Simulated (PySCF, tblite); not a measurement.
# C₆H₆O₂: changes of charge

Wanted: changes of charge for C₆H₆O₂ (`Oc1ccccc1O`).

Programs: tblite 0.8.0 and PySCF 2.14.0, with routines of our own; each step states its level. All values are computed. Atoms count from 0.

### Step 1. The starting structure

14 atoms, charge 0, multiplicity 1; geometry from: start built from the parent or by distance geometry.

### Step 2. Geometry optimisation with GFN2-xTB

Job settings and geometry (Å):

```
{"job": {"kind": "relax", "xc": "GFN2-xTB", "basis": "xTB"}, "charge": 0, "multiplicity": 1}
O      1.688800    -1.333600    -1.130500
C      0.613400    -0.635300    -0.534800
C     -0.392900    -1.411100     0.004700
C     -1.448100    -0.707100     0.587100
C     -1.488900     0.650000     0.728900
C     -0.434100     1.356500     0.176700
C      0.644100     0.740600    -0.445000
O      1.689600     1.514200    -0.941600
H      2.290700    -1.965000    -0.643800
H     -0.423200    -2.487400    -0.060600
H     -2.313600    -1.256200     1.034500
H     -2.332500     1.127500     1.203700
H     -0.421100     2.453700     0.265000
H      2.326200     1.952300    -0.288700
```

Run with:

```console
> OMP_NUM_THREADS=1 python redox_run.py task.json out
```

This one command runs all jobs of the session in turn.

Output:

```text
step      E/eV     max force
  0    -652.80751    3.318
  1    -653.07566    1.062
  2    -653.14972    0.787
  3    -653.23684    0.504
  4    -653.26307    0.450
  5    -653.28301    0.412
  6    -653.30242    0.325
  7    -653.31605    0.258
  8    -653.32713    0.276
  9    -653.33753    0.291
 10    -653.35001    0.316
 11    -653.36385    0.315
 12    -653.38030    0.420
 13    -653.40367    0.467
 14    -653.43561    0.621
 15    -653.46283    1.075
 16    -653.46115    1.176
 17    -653.52265    0.502
 18    -653.53888    0.243
 19    -653.55463    0.387
 20    -653.57207    0.438
 21    -653.58609    0.309
 22    -653.59962    0.302
 23    -653.61434    0.412
 24    -653.62433    0.419
 25    -653.63724    0.296
 26    -653.64340    0.192
 27    -653.64737    0.173
 28    -653.65074    0.156
 29    -653.65439    0.139
 30    -653.65693    0.146
 31    -653.65900    0.111
 32    -653.66046    0.093
 33    -653.66142    0.076
 34    -653.66207    0.087
 35    -653.66278    0.090
 36    -653.66375    0.088
 37    -653.66451    0.065
 38    -653.66482    0.038
 39    -653.66496    0.027
 40    -653.66510    0.035
 41    -653.66526    0.038
 42    -653.66539    0.030
 43    -653.66548    0.030
 44    -653.66556    0.026
 45    -653.66564    0.021
 46    -653.66571    0.023
 47    -653.66578    0.022
 48    -653.66584    0.019
 49    -653.66589    0.017
 50    -653.66592    0.011
 51    -653.66594    0.010
```

Along the way: (not every step is listed)

```
step  energy from step 0 (eV)  largest force (eV/Å)
   0                   0.0000                3.3179
   1                  -0.2681                1.0617
   2                  -0.3422                0.7874
   3                  -0.4293                0.5045
   4                  -0.4556                0.4503
   5                  -0.4755                0.4115
   6                  -0.4949                0.3253
   7                  -0.5085                0.2585
   8                  -0.5196                0.2762
  11                  -0.5563                0.3151
  14                  -0.6281                0.6212
  17                  -0.7151                0.5019
  20                  -0.7646                0.4385
  23                  -0.8068                0.4120
  26                  -0.8359                0.1921
  29                  -0.8469                0.1388
  32                  -0.8529                0.0930
  35                  -0.8553                0.0897
  38                  -0.8573                0.0378
  41                  -0.8578                0.0377
  44                  -0.8581                0.0259
  46                  -0.8582                0.0231
  47                  -0.8583                0.0218
  48                  -0.8583                0.0193
  49                  -0.8584                0.0173
  50                  -0.8584                0.0108
  51                  -0.8584                0.0102
```

Close pairs (by a distance rule), those that changed most:

```
  bond  before (Å)  after (Å)  change (Å)
 O0–C1       1.414      1.360      -0.054
O7–H13       1.012      0.964      -0.047
C3–H10       1.118      1.079      -0.040
 O0–H8       0.999      0.965      -0.034
 C6–O7       1.392      1.360      -0.032
 C1–C6       1.379      1.404      +0.025
C5–H12       1.101      1.082      -0.019
 C3–C4       1.365      1.380      +0.015
```

The final coordinates are the input of the step that follows.

### Step 3. Infrared spectrum with GFN2-xTB

Job settings and geometry (Å):

```
{"job": {"kind": "ir", "xc": "GFN2-xTB", "basis": "xTB"}, "charge": 0, "multiplicity": 1}
O      1.858687    -1.289303    -0.936128
C      0.770092    -0.677551    -0.396476
C     -0.334129    -1.385158     0.049175
C     -1.430474    -0.730374     0.587652
C     -1.429492     0.646654     0.681232
C     -0.328570     1.365782     0.243284
C      0.774566     0.723184    -0.294394
O      1.871336     1.397369    -0.733882
H      1.715410    -2.243115    -0.953868
H     -0.331069    -2.464638    -0.028187
H     -2.279061    -1.302035     0.929608
H     -2.279338     1.168688     1.092843
H     -0.322826     2.445440     0.316162
H      1.743512     2.344114    -0.601352
```

Output:

```text
mode    cm-1     km/mol
  1     164.7      0.00
  2     275.3     11.76
  3     276.1      0.48
  4     387.0    205.11
  5     394.4      8.81
  6     431.8      3.56
  7     462.8    128.25
  8     513.4      8.00
  9     528.1      0.00
 10     561.9      0.32
 11     669.7      0.00
 12     778.1     41.39
 13     791.3     12.09
 14     830.7     18.48
 15     858.3      0.00
 16     892.1      1.59
 17     912.9      0.00
 18    1089.6     77.34
 19    1097.7      3.07
 20    1144.7    313.53
 21    1172.3      0.36
 22    1180.0      0.58
 23    1219.3     60.89
 24    1291.8     12.66
 25    1302.9    222.35
 26    1368.2    112.46
 27    1450.9     18.43
 28    1511.0    190.95
 29    1597.8      2.06
 30    1600.1     48.31
 31    3058.7     43.12
 32    3060.0     31.21
 33    3091.0     26.50
 34    3103.2     47.00
 35    3518.0     29.96
 36    3521.2     10.25
ZPE 275.781  H(298)-E 296.187  G(298)-E 197.280 kJ/mol  S 331.74 J/(mol K)
```

The strongest bands and the atoms that carry them (share of the mass-weighted mode):

```
cm⁻¹  km/mol                                atoms
 387   205.1                    H13 51 %, H8 18 %
 463   128.2  C6 18 %, C1 18 %, H8 13 %, H13 12 %
1090    77.3  C5 14 %, C2 13 %, H13 11 %, H8 10 %
1145   313.5                    H13 36 %, H8 35 %
1219    60.9                     C6 23 %, C1 23 %
1303   222.3   C2 14 %, C5 14 %, C1 14 %, C6 14 %
1368   112.5   C6 19 %, C1 19 %, C3 15 %, C4 15 %
1511   190.9   C6 21 %, C1 21 %, C5 14 %, C2 14 %
```

### Step 4. Optimising the geometry at PBE0-D3(BJ)/ma-def2-SVP

The job, as its differences from that of step 3:

```diff
@@ -1,2 +1,2 @@
-{"job": {"kind": "ir", "xc": "GFN2-xTB", "basis": "xTB"}, "charge": 0, "multiplicity": 1}
+{"job": {"xc": "PBE0", "basis": "ma-def2-SVP", "d3": "d3bj", "grid": 1, "kind": "geom"}, "charge": 0, "multiplicity": 1}
 O      1.858687    -1.289303    -0.936128
```

Output:

```text
step   0  E = -382.00660439  max force = 0.011919
step   1  E = -382.00774065  max force = 0.002169
step   2  E = -382.00776274  max force = 0.000495
step   3  E = -382.00776840  max force = 0.000875
step   4  E = -382.00771132  max force = 0.003006
step   5  E = -382.00775159  max force = 0.001285
step   6  E = -382.00776270  max force = 0.000654
step   7  E = -382.00776500  max force = 0.000076
optimisation converged
```

Wall time 58 s (1 thread of Intel Xeon 6975P-C, shared host); peak memory 0.7 GiB.

Relaxation path: (the energy doesn't fall at every step)

```
step  energy from step 0 (eV)  largest force component (eV/Å)
   0                   0.0000                          0.6129
   1                  -0.0309                          0.1115
   2                  -0.0315                          0.0255
   3                  -0.0317                          0.0450
   4                  -0.0301                          0.1546
   5                  -0.0312                          0.0661
   6                  -0.0315                          0.0336
   7                  -0.0316                          0.0039
```

Close pairs (by a distance rule), those that changed most:

```
  bond  before (Å)  after (Å)  change (Å)
C3–H10       1.079      1.092      +0.013
C4–H11       1.079      1.092      +0.013
C5–H12       1.082      1.095      +0.012
 C2–H9       1.082      1.095      +0.012
 C2–C3       1.386      1.396      +0.010
 C3–C4       1.380      1.391      +0.010
 C4–C5       1.386      1.396      +0.010
 C6–O7       1.360      1.351      -0.009
```

The end geometry stands in the next job.

```
                         at the end point                value
  point group (found at 0.08 Å tolerance)                  C2v
rotational constants (GHz, main isotopes)  3.327, 2.270, 1.350
                        dipole moment (D)                 1.33
```

### Step 5. Single point (C6H6O2): wB97X-D3(BJ)/ma-def2-TZVP

Geometry: PBE0-D3(BJ)/ma-def2-SVP.

Job settings and geometry (Å):

```
{"job": {"kind": "sp", "xc": "wB97X", "basis": "ma-def2-TZVP", "d3": "d3bj", "grid": 2}, "charge": 0, "multiplicity": 1}
O      1.565391    -1.367857    -1.282050
C      0.643110    -0.721360    -0.535739
C     -0.344382    -1.376327     0.197712
C     -1.275521    -0.661158     0.953504
C     -1.220699     0.728165     0.976604
C     -0.234275     1.392305     0.244739
C      0.699346     0.686199    -0.511437
O      1.672605     1.282066    -1.234732
H      1.424354    -2.317475    -1.217471
H     -0.381606    -2.470033     0.173664
H     -2.039719    -1.197093     1.519872
H     -1.941046     1.303528     1.561459
H     -0.184302     2.485695     0.258016
H      1.606279     2.237248    -1.139433
```

Output:

```text
coarse grid: 12408 points
cycle   1  E = -382.8697248218  dE =  1.916e+00  |g| = 7.686e-01  |ddm| = 7.436e+00
cycle   2  E = -382.8853717735  dE = -1.565e-02  |g| = 7.867e-01  |ddm| = 3.444e+00
cycle   3  E = -382.9844537974  dE = -9.908e-02  |g| = 7.693e-02  |ddm| = 1.826e+00
cycle   4  E = -382.9855912834  dE = -1.137e-03  |g| = 2.824e-02  |ddm| = 1.371e-01
cycle   5  E = -382.9857801619  dE = -1.889e-04  |g| = 9.920e-03  |ddm| = 5.833e-02
cycle   6  E = -382.9858032657  dE = -2.310e-05  |g| = 2.501e-03  |ddm| = 1.655e-02
cycle   7  E = -382.9858050265  dE = -1.761e-06  |g| = 7.748e-04  |ddm| = 9.338e-03
final grid: 121896 points
cycle   8  E = -382.9705911682  dE = -5.782e-05  |g| = 4.765e-03  |ddm| = 1.262e-01
cycle   9  E = -382.9705911401  dE =  2.810e-08  |g| = 4.866e-03  |ddm| = 1.425e-02
cycle  10  E = -382.9705950935  dE = -3.953e-06  |g| = 4.330e-04  |ddm| = 6.970e-03
cycle  11  E = -382.9705951289  dE = -3.541e-08  |g| = 1.740e-04  |ddm| = 1.010e-03
cycle  12  E = -382.9705951362  dE = -7.302e-09  |g| = 3.754e-05  |ddm| = 4.473e-04
converged SCF energy = -382.9705951362
```

Run time: 18 s. Hardware: 1 thread of Intel Xeon 6975P-C, shared host; peak memory 1.3 GiB.

### Step 6. Single point (C6H6O2+ (doublet)): wB97X-D3(BJ)/ma-def2-TZVP

Geometry: PBE0-D3(BJ)/ma-def2-SVP, that of another charge or spin state.

The job, as its differences from that of step 5:

```diff
@@ -1,2 +1,2 @@
-{"job": {"kind": "sp", "xc": "wB97X", "basis": "ma-def2-TZVP", "d3": "d3bj", "grid": 2}, "charge": 0, "multiplicity": 1}
+{"job": {"kind": "sp", "xc": "wB97X", "basis": "ma-def2-TZVP", "d3": "d3bj", "grid": 2}, "charge": 1, "multiplicity": 2}
 O      1.565391    -1.367857    -1.282050
```

Output:

```text
final grid: 121896 points
cycle   1  E = -382.6591349648  dE = -2.061e-02  |g| = 1.717e-01  |ddm| = 5.950e-01
cycle   2  E = -382.6650301848  dE = -5.895e-03  |g| = 1.307e-01  |ddm| = 3.773e-01
cycle   3  E = -382.6725211982  dE = -7.491e-03  |g| = 1.515e-02  |ddm| = 1.727e-01
cycle   4  E = -382.6727025021  dE = -1.813e-04  |g| = 6.734e-03  |ddm| = 1.770e-02
cycle   5  E = -382.6727964032  dE = -9.390e-05  |g| = 3.236e-03  |ddm| = 1.663e-02
cycle   6  E = -382.6728130117  dE = -1.661e-05  |g| = 1.341e-03  |ddm| = 6.063e-03
cycle   7  E = -382.6728157080  dE = -2.696e-06  |g| = 4.798e-04  |ddm| = 3.018e-03
cycle   8  E = -382.6728160193  dE = -3.114e-07  |g| = 2.752e-04  |ddm| = 1.287e-03
cycle   9  E = -382.6728161219  dE = -1.026e-07  |g| = 1.131e-04  |ddm| = 4.395e-04
cycle  10  E = -382.6728161671  dE = -4.518e-08  |g| = 6.686e-05  |ddm| = 2.630e-04
cycle  11  E = -382.6728161951  dE = -2.803e-08  |g| = 2.540e-05  |ddm| = 3.120e-04
cycle  12  E = -382.6728161984  dE = -3.312e-09  |g| = 1.046e-05  |ddm| = 1.190e-04
converged SCF energy = -382.6728161984
```

Wall time 36 s (1 thread of Intel Xeon 6975P-C, shared host); peak memory 1.6 GiB.

### Step 7. Relaxing the molecule with GFN2-xTB

This step treats C₆H₆O₂+ (doublet), labelled `O[C]1C=CC=CC1=[OH+]` (the label fixes atoms and charge, not where charge and spin sit).

Job settings and geometry (Å):

```
{"job": {"kind": "relax", "xc": "GFN2-xTB", "basis": "xTB"}, "charge": 1, "multiplicity": 2}
O      1.581600    -1.374000    -1.287300
C      0.632400    -0.712700    -0.558800
C     -0.326900    -1.383900     0.200900
C     -1.278000    -0.646500     0.932900
C     -1.223900     0.724300     0.987900
C     -0.245300     1.390600     0.236000
C      0.699800     0.692000    -0.522400
O      1.684100     1.291100    -1.229700
H      1.433400    -2.324300    -1.218700
H     -0.391000    -2.472700     0.179000
H     -2.046600    -1.201100     1.513000
H     -1.949500     1.296800     1.561300
H     -0.195500     2.488000     0.274600
H      1.613700     2.235300    -1.148300
```

Output:

```text
step      E/eV     max force
  0    -640.46089    3.274
  1    -640.68746    1.564
  2    -640.73691    0.408
  3    -640.75199    0.268
  4    -640.76383    0.206
  5    -640.76582    0.134
  6    -640.76735    0.076
  7    -640.76856    0.085
  8    -640.76938    0.074
  9    -640.76986    0.058
 10    -640.77038    0.067
 11    -640.77109    0.077
 12    -640.77184    0.080
 13    -640.77229    0.052
 14    -640.77245    0.028
 15    -640.77251    0.021
 16    -640.77256    0.021
 17    -640.77260    0.018
 18    -640.77262    0.016
 19    -640.77264    0.012
 20    -640.77265    0.007
```

Along the way:

```
step  energy from step 0 (eV)  largest force (eV/Å)
   0                   0.0000                3.2740
   1                  -0.2266                1.5637
   2                  -0.2760                0.4078
   3                  -0.2911                0.2681
   4                  -0.3029                0.2058
   5                  -0.3049                0.1345
   6                  -0.3065                0.0759
   7                  -0.3077                0.0850
   8                  -0.3085                0.0736
   9                  -0.3090                0.0584
  10                  -0.3095                0.0670
  11                  -0.3102                0.0770
  12                  -0.3110                0.0799
  13                  -0.3114                0.0519
  14                  -0.3116                0.0277
  15                  -0.3116                0.0211
  16                  -0.3117                0.0215
  17                  -0.3117                0.0179
  18                  -0.3117                0.0158
  19                  -0.3118                0.0124
  20                  -0.3118                0.0073
```

Distances of close pairs at the start and the end, largest changes first:

```
  bond  before (Å)  after (Å)  change (Å)
 O0–C1       1.367      1.305      -0.062
 C1–C6       1.407      1.463      +0.056
 C6–O7       1.352      1.305      -0.047
 C3–C4       1.373      1.416      +0.043
 C2–C3       1.409      1.373      -0.035
C3–H10       1.111      1.079      -0.032
 C4–C5       1.402      1.373      -0.029
O7–H13       0.950      0.973      +0.023
```

The end geometry stands in the next job.

(Part 1 of 4 ends here.)
